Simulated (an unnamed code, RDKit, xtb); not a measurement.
**C4H5Cl2FO: which of the isomers drawn lies lowest?**

A sample of isomers of C4H5Cl2FO is drawn. Aim: find which of them has the lowest free energy at 298.15 K, then its properties. The sample is small against all isomers, and the most stable one of this formula need not be in it.

The funnel: GFN2-xTB relaxations, single points with a density functional, relaxations at B3LYP/def2-SVP, harmonic vibrations (at GFN2-xTB), and a last energy at a higher level. All values are calculated.

### 1 Candidates

Isomers were taken from a list of plausible structures; this is a sample, not all of them. That gives 4 candidates.

```tsv
label	SMILES	spin
c294	FC1(C(Cl)Cl)COC1	singlet
c487	CC(=O)CC(F)(Cl)Cl	singlet
c628	CC(=O)[C@H](F)C(Cl)Cl	singlet
c994	CO/C(Cl)=C(/Cl)CF	singlet
```

Candidates are built by distance geometry, with a force field where one applies, in up to four conformers (letters a to d).

### 2 First filter: tight binding

All 10 starts are relaxed the same way. One of them, c294a (taken from a list of plausible isomers, embedded by distance geometry and MMFF94), in full:

Contents of start.xyz:

```xyz
13
c294a
C     -1.302631     0.325861    -1.745425
C     -0.362784    -0.602660    -2.461650
C     -2.131620    -0.275420    -0.619604
C     -0.682749     1.224821    -0.633224
Cl    -1.245829    -1.757967    -3.472018
Cl     0.727947    -1.569864    -1.388591
F     -1.972163     1.037366    -2.685136
O     -1.379618     0.449228     0.418675
H      0.332581    -0.042677    -3.088042
H     -2.081594    -1.342498    -0.405264
H     -3.205114     0.049383    -0.612715
H     -1.003396     2.216671    -0.636558
H      0.413798     1.185925    -0.514022
```

Command:

```console
$ xtb start.xyz --gfn 2 --opt
```

The log of the run, cut to the lines that bear on the results:

```text
* xtb version 6.7.1
[...]
          :  # basis functions                  49          :
[...]
          :  # electrons                        48          :
[...]
          :  Hamiltonian                  GFN2-xTB          :
[...]
          :  net charge                          0          :
          :  unpaired electrons                  0          :
[...]
   *** convergence criteria satisfied after 14 iterations ***
[...]
   *** GEOMETRY OPTIMIZATION CONVERGED AFTER 10 ITERATIONS ***
[...]
   *** convergence criteria satisfied after 3 iterations ***
[...]
         ::                     SUMMARY                     ::
         :::::::::::::::::::::::::::::::::::::::::::::::::::::
         :: total energy             -28.981173698583 Eh    ::
         :: gradient norm              0.000576103664 Eh/a0 ::
         :: HOMO-LUMO gap              5.746385493006 eV    ::
         ::.................................................::
         :: SCC energy               -29.132576665846 Eh    ::
         :: -> isotropic ES            0.038862278341 Eh    ::
         :: -> anisotropic ES          0.002321865097 Eh    ::
         :: -> anisotropic XC         -0.003012974033 Eh    ::
         :: -> dispersion             -0.010906406409 Eh    ::
         :: repulsion energy           0.151402967263 Eh    ::
         :: add. restraining           0.000000000000 Eh    ::
         :: total charge              -0.000000000000 e     ::
         :::::::::::::::::::::::::::::::::::::::::::::::::::::
[...]
        24        2.0000           -0.4311971             -11.7335 (HOMO)
        25                         -0.2200213              -5.9871 (LUMO)
[...]
     #   Z          covCN         q      C6AA      α(0)
     1   6          3.825     0.162    17.986     6.035
     2   6          3.679     0.122    18.799     6.210
     3   6          4.026     0.072    19.310     6.242
     4   6          4.026     0.067    19.388     6.255
     5  17          1.070    -0.131   103.257    15.546
     6  17          1.064    -0.129   103.205    15.542
     7   9          0.786    -0.235    11.601     4.023
     8   8          1.746    -0.300    18.984     5.883
     9   1          0.924     0.099     1.796     2.096
    10   1          0.924     0.067     2.116     2.275
    11   1          0.924     0.072     2.068     2.249
    12   1          0.924     0.072     2.066     2.248
    13   1          0.924     0.064     2.154     2.295
[...]
     #   Z sym  total        # sym  WBO       # sym  WBO       # sym  WBO
 ---------------------------------------------------------------------------
     1   6      3.900 --     2      0.981     3      0.975     4      0.969
                             7      0.931
     2   6      3.931 --     1      0.981     6      0.976     5      0.967
                             9      0.963
     3   6      3.948 --     8      0.980     1      0.975    10      0.969
                            11      0.968
     4   6      3.950 --     8      0.983    13      0.969     1      0.969
                            12      0.967
     5  17      1.056 --     2      0.967
     6  17      1.063 --     2      0.976
     7   9      1.028 --     1      0.931
     8   8      2.037 --     4      0.983     3      0.980
     9   1      0.990 --     2      0.963
[...]
molecular dipole:
                 x           y           z       tot (Debye)
 q only:        0.263       0.373      -0.017
   full:        0.295       0.270      -0.196       1.131
molecular quadrupole (traceless):
[...]
          | TOTAL ENERGY              -28.981173698583 Eh   |
          | GRADIENT NORM               0.000576103664 Eh/α |
          | HOMO-LUMO GAP               5.746385493006 eV   |
           -------------------------------------------------
[...]
```

### 3 The minima found

10 of the 10 relaxations converged. 10 distinct structures remain:

```tsv
label	start	SMILES after	spin	energy (kcal/mol)
c487a	drawn	CC(=O)CC(F)(Cl)Cl	singlet	0.0
c487d	drawn	CC(=O)CC(F)(Cl)Cl	singlet	0.5
c487c	drawn	CC(=O)CC(F)(Cl)Cl	singlet	0.5
c487b	drawn	CC(=O)CC(F)(Cl)Cl	singlet	0.8
c628a	drawn	CC(=O)[C@H](F)C(Cl)Cl	singlet	4.7
c628c	drawn	CC(=O)[C@H](F)C(Cl)Cl	singlet	4.8
c628b	drawn	CC(=O)[C@H](F)C(Cl)Cl	singlet	6.2
c994a	drawn	CO/C(Cl)=C(/Cl)CF	singlet	7.0
c628d	drawn	CC(=O)[C@H](F)C(Cl)Cl	singlet	7.3
c294a	drawn	FC1(C(Cl)Cl)COC1	singlet	11.9
```

### 4 Second filter: single points

A choice of the minima (the low ones first, few conformers of a pattern, up to a cap) and the lowest that fell apart get a single point at r2SCAN-D4/def2-SVP on the tight-binding geometry, and one at HF/STO-3G for comparison. The lowest singlets are also tried as triplets at the same geometry (label ending in t). Within 30 kcal/mol but not screened, among others: c487c, c487b, c628b, c628d. The first, c487a:

Contents of input.yaml:

```yaml
crystal:
  periodic: [false, false, false]
  atoms:
    - {symbol: C, position_ang: [-0.624357, -1.757350, -0.788509]}
    - {symbol: C, position_ang: [0.010078, -0.409831, -0.636460]}
    - {symbol: C, position_ang: [-0.950600, 0.743347, -0.294777]}
    - {symbol: C, position_ang: [-1.769966, 0.506797, 0.957386]}
    - {symbol: Cl, position_ang: [-2.640243, 1.995203, 1.432109]}
    - {symbol: Cl, position_ang: [-0.740212, -0.018980, 2.318744]}
    - {symbol: F, position_ang: [-2.708497, -0.448387, 0.764171]}
    - {symbol: O, position_ang: [1.180382, -0.196910, -0.787269]}
    - {symbol: H, position_ang: [-1.518656, -1.698339, -1.403285]}
    - {symbol: H, position_ang: [0.087603, -2.452522, -1.224838]}
    - {symbol: H, position_ang: [-0.920643, -2.128534, 0.190872]}
    - {symbol: H, position_ang: [-0.358440, 1.650373, -0.163992]}
    - {symbol: H, position_ang: [-1.640705, 0.886466, -1.130376]}
basis:
  gaussian: {orbitals: def2-SVP}
hamiltonian: {xc: r2scan, dispersion: d4}
scf: {lower_state_search: off}
```

Command:

```console
$ dft run input.yaml --threads 4 --pin off --max-ram 7830MiB --events-out events.jsonl --progress --plain --runs-dir runs
```

The log of the run, cut to the lines that bear on the results:

```text
Warning: RAYON_NUM_THREADS=4 ignored (pool sized by the plan → 4); use --threads N
Functional definition: r2SCAN
  name "r2SCAN"
[...]
1603 factors; their error is unknown
[...]
mean field -34017.77095810 eV, -1250.1300246370 hartree, gradient 2.9e-6 eV, S^2 0.000000; 0 other end points of the search recorded, 0 dependent functions left out
reference -34017.77096612 eV, -1250.1300249315 hartree; 40, 40 occupied and 105, 105 virtual orbitals, 1603 factors
Total energy: -34017.87044181 eV, -1250.1336805956 hartree
Checks for a lower state left out: stability, starts, cluster_reference, orbital_swaps, neighbouring_geometries, increment
```

Run time: 2.6 s. Hardware: 4 threads of Arm Neoverse V1, shared host; peak memory 0.21 GiB.

Relative energies in kcal/mol, each column from its lowest structure that stays in one piece:

```tsv
label	SMILES	spin	GFN2-xTB	HF/STO-3G	r2SCAN-D4/def2-SVP
c487a	CC(=O)CC(F)(Cl)Cl	singlet	0.0	0.0	0.0
c487d	CC(=O)CC(F)(Cl)Cl	singlet	0.5	1.5	1.2
c628a	CC(=O)[C@H](F)C(Cl)Cl	singlet	4.7	6.8	4.4
c628c	CC(=O)[C@H](F)C(Cl)Cl	singlet	4.8	8.7	6.6
c294a	FC1(C(Cl)Cl)COC1	singlet	11.9	3.5	30.2
c994a	CO/C(Cl)=C(/Cl)CF	singlet	7.0	25.2	30.7
c487at	CC(=O)CC(F)(Cl)Cl	triplet	–	–	84.1
c628at	CC(=O)[C@H](F)C(Cl)Cl	triplet	–	–	88.8
```

Measured from c487a, GFN2-xTB misplaces c994a by 24 kcal/mol against r2SCAN-D4/def2-SVP, so minima dropped on its energies alone could hide the lowest isomer.

### 5 Relaxing the best candidates

3 candidates are relaxed at B3LYP/def2-SVP (chosen among the lowest in one piece, one conformer a pattern). The first, c487a:

Edit input.yaml of step 4 so:

```diff
@@ -17,4 +17,9 @@
 basis:
-  gaussian: {orbitals: def2-SVP}
-hamiltonian: {xc: r2scan, dispersion: d4}
-scf: {lower_state_search: off}
+  gaussian:
+    orbitals: def2-SVP
+relax:
+  f_tol: 0.006
+hamiltonian:
+  xc: {name: B3LYP}
+scf:
+  lower_state_search: "off"
```

Command:

```console
$ dft run input.yaml --threads 4 --pin off --max-ram 7830MiB --events-out events.jsonl --progress --plain --runs-dir runs
```

The log of the run, cut to the lines that bear on the results:

```text
Warning: RAYON_NUM_THREADS=4 ignored (pool sized by the plan → 4); use --threads N
[...]
Functional definition: B3LYP
  name "B3LYP"
[...]
1571 factors; integrals over basis functions are off by at most 3.4e-4 eV
[...]
mean field -34024.54086961 eV, -1250.3788142960 hartree, gradient 3.7e-6 eV, S^2 0.000000; 0 other end points of the search recorded, 0 dependent functions left out
[...]
reference -34024.54111602 eV, -1250.3788233514 hartree; 40, 40 occupied and 105, 105 virtual orbitals, 1571 factors
relax step   1: F+E_penalty+E_count = -34024.54086961 eV  Δ(F+E_penalty+E_count) = +0.000e0 eV  max|allowed force component| = 6.954e-1 eV/Å  Δτ_max = 0.0000 Å  (16 SCF iters, accepted)
[...]
relax step   4: F+E_penalty+E_count = -34024.59231918 eV  Δ(F+E_penalty+E_count) = -9.329e-4 eV  max|allowed force component| = 1.453e-1 eV/Å  Δτ_max = 0.0222 Å  (21 SCF iters, accepted)
[...]
Atom 4 at    -2.697938     2.033175     1.380808 Å, force    -0.000324     0.001052     0.001930 eV/Å
Atom 5 at    -0.823412     0.009641     2.395329 Å, force    -0.001207     0.000558    -0.000259 eV/Å
Atom 6 at    -2.719151    -0.437223     0.732665 Å, force     0.001645     0.001632     0.000046 eV/Å
Atom 7 at     1.136638    -0.177773    -0.971147 Å, force     0.001285     0.000455    -0.001341 eV/Å
Atom 8 at    -1.549939    -1.785468    -1.357946 Å, force     0.002693    -0.000381     0.001421 eV/Å
Atom 9 at     0.121429    -2.466268    -1.269318 Å, force    -0.001319     0.001409     0.001302 eV/Å
Atom 10 at    -0.848391    -2.183872     0.215353 Å, force     0.000960     0.000670    -0.004159 eV/Å
Atom 11 at    -0.273766     1.620130    -0.068363 Å, force    -0.000394    -0.001149    -0.000614 eV/Å
Atom 12 at    -1.598423     0.994361    -1.082960 Å, force    -0.000145    -0.000518     0.003102 eV/Å
Dipole moment:    -0.299829    -0.064558    -0.134739 e Å
Checks for a lower state left out: stability, starts, cluster_reference, orbital_swaps, neighbouring_geometries, increment
```

Wall time 31 s (4 threads of Arm Neoverse V1, shared host); peak memory 0.4 GiB.

Energy change by step (eV): 0.0000, -0.0456, -0.0505, -0.0514, -0.0526, -0.0533, -0.0537, -0.0540, -0.0541, -0.0542, -0.0542, -0.0542.

After the run. Bond lengths: C1–C2 1.512 Å, C2–C3 1.542 Å, C3–C4 1.521 Å, C4–Cl5 1.799 Å, C4–Cl6 1.801 Å, C4–F7 1.353 Å, C2–O8 1.208 Å, C1–H9 1.101 Å, C1–H10 1.098 Å, C1–H11 1.102 Å, C3–H12 1.097 Å, C3–H13 1.104 Å. Some angles: C1–C2–C3 118.8°, C1–C2–O8 122.4°, C3–C2–O8 118.7°, C2–C3–C4 117.1°, C3–C4–Cl5 110.2°, C3–C4–Cl6 111.1°, C3–C4–F7 110.8°, Cl5–C4–Cl6 109.4°, Cl5–C4–F7 107.4°, Cl6–C4–F7 107.7°.

### 6 After refinement

```tsv
label	spin	r2SCAN-D4/def2-SVP (kcal/mol)	B3LYP/def2-SVP, relaxed (kcal/mol)	time
c487a	singlet	0.0	0.0	31 s
c628a	singlet	4.4	3.3	23 s
c294a	singlet	30.2	29.8	21 s
```

c487a: Bond lengths: C1–C2 1.512 Å, C2–C3 1.542 Å, C3–C4 1.521 Å, C4–Cl5 1.799 Å, C4–Cl6 1.801 Å, C4–F7 1.353 Å, C2–O8 1.208 Å, C1–H9 1.101 Å, C1–H10 1.098 Å, C1–H11 1.102 Å, C3–H12 1.097 Å, C3–H13 1.104 Å. Some angles: C1–C2–C3 118.8°, C1–C2–O8 122.4°, C3–C2–O8 118.7°, C2–C3–C4 117.1°, C3–C4–Cl5 110.2°, C3–C4–Cl6 111.1°, C3–C4–F7 110.8°, Cl5–C4–Cl6 109.4°, Cl5–C4–F7 107.4°, Cl6–C4–F7 107.7°.

c628a: Bond lengths: C1–C2 1.504 Å, C2–C3 1.544 Å, C3–C4 1.526 Å, C4–Cl5 1.790 Å, C4–Cl6 1.799 Å, C3–F7 1.372 Å, C2–O8 1.209 Å, C1–H9 1.102 Å, C1–H10 1.102 Å, C1–H11 1.097 Å, C3–H12 1.105 Å, C4–H13 1.096 Å. Some angles: C1–C2–C3 116.9°, C1–C2–O8 124.8°, C3–C2–O8 118.3°, C2–C3–C4 110.4°, C2–C3–F7 111.5°, C4–C3–F7 111.3°, C3–C4–Cl5 111.3°, C3–C4–Cl6 110.6°, Cl5–C4–Cl6 111.3°, C2–C1–H9 110.7°.

c294a: Bond lengths: C1–C2 1.528 Å, C1–C3 1.536 Å, C1–C4 1.541 Å, C2–Cl5 1.795 Å, C2–Cl6 1.792 Å, C1–F7 1.378 Å, C3–O8 1.436 Å, C4–O8 1.433 Å, C2–H9 1.097 Å, C3–H10 1.102 Å, C3–H11 1.104 Å, C4–H12 1.104 Å, C4–H13 1.102 Å. Some angles: C1–C2–Cl5 109.8°, C1–C2–Cl6 111.9°, Cl5–C2–Cl6 110.9°, C2–C1–C3 118.7°, C2–C1–C4 119.3°, C2–C1–F7 106.2°, C3–C1–C4 84.7°, C3–C1–F7 114.2°, C4–C1–F7 113.0°, C1–C3–O8 91.4°.

(Part 1 of 2 ends here.)
